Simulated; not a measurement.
# AlBi3N4: the cost of one run

Method: DFT r2SCAN, scalar-relativistic, plane waves, PAW.

4 further runs of the same task are left out: 1 that didn't finish, 3 set aside as unsound or not needed.

### 1 The structure to begin with

It takes space group Pm (No. 6, monoclinic). Conventional cell: a = 5.139 Å, b = 3.163 Å, c = 5.477 Å, α = 90.00°, β = 90.04°, γ = 90.00°. Around Al (site symmetry m) lie 4 N at 1.89 to 1.90 Å. Around Ga (site symmetry m) lie 4 N at 1.94 to 1.95 Å. Around Ga (site symmetry m) lie 4 N at 1.94 to 1.96 Å. Around Ga (site symmetry m) lie 4 N at 1.95 to 1.96 Å. N (site symmetry m) has 1 Al at 1.89 Å and 3 Ga at 1.95 Å as nearest neighbours. Around N (site symmetry m) lie 2 Al at 1.90 Å and 2 Ga at 1.96 Å. N (site symmetry m) is surrounded by 4 Ga at 1.94 to 1.95 Å. N (site symmetry m) has 1 Al at 1.90 Å and 3 Ga at 1.94 Å as nearest neighbours.

Coordinates:

```
CELL_PARAMETERS angstrom
5.13892 0.00000 0.00002
0.00000 3.16341 0.00000
-0.00369 0.00000 5.47699
ATOMIC_POSITIONS crystal
Al 0.00058 0.50000 0.66730
Ga 0.49917 0.50000 0.33506
Ga 0.49925 0.00000 0.83146
Ga 0.99986 0.00000 0.16619
N 0.11941 0.50000 0.34060
N 0.11733 0.00000 0.82593
N 0.62024 0.00000 0.16619
N 0.63175 0.50000 0.66727
```

It goes back to an entry of the Materials Project, which need not be the stable form.

It is the result of an earlier relaxation at this level (volume 11.13 Å³/atom; gap on the mesh: 2.89 eV).

### 2 Swap Ga → Bi

AlBi3N4 starts from the relaxed positions of AlGa3N4, with all lengths scaled by 1.064, a guess from tabulated radii.

### 3 Quick check of gap, pressure and forces (AlBi3N4)

File input.yaml:

```yaml
crystal:
  lattice:
    - [5.4665947579, 0.0, 1.82845e-05]
    - [0.0, 3.3651240697, 0.0]
    - [-0.0039299444, 0.0, 5.8262258748]
  atoms:
    - { symbol: Al, position: [0.0005828853, 0.5, 0.6672982354] }
    - { symbol: Bi, position: [0.4991712869, 0.5, 0.3350606988] }
    - { symbol: Bi, position: [0.4992511917, 0.0, 0.8314570704] }
    - { symbol: Bi, position: [0.9998609984, 0.0, 0.1661913851] }
    - { symbol: "N", position: [0.119413044, 0.5, 0.3406010344] }
    - { symbol: "N", position: [0.1173310426, 0.0, 0.8259310373] }
    - { symbol: "N", position: [0.6202395499, 0.0, 0.1661937141] }
    - { symbol: "N", position: [0.6317500112, 0.5, 0.6672678245] }
basis:
  ecutwfc: 500
kpoints:
  mp_grid: { grid: [4, 6, 4] }
hamiltonian:
  xc: r2scan
scf:
  occupations: { method: gaussian, width: 0.1 }
output:
  forces: true
  stress: true
  eigenvalues: true
```

Started as:

```console
dft run input.yaml --threads 2 --pin off --max-ram 5120MiB --backend cpu --events-out ev --progress --plain --runs-dir out
```

Q: Estimate wall time and peak memory on 2 threads of Intel Xeon at 2.50GHz (Skylake/Cascade Lake), shared host.

About 45 s, with a peak of 0.6 GiB.
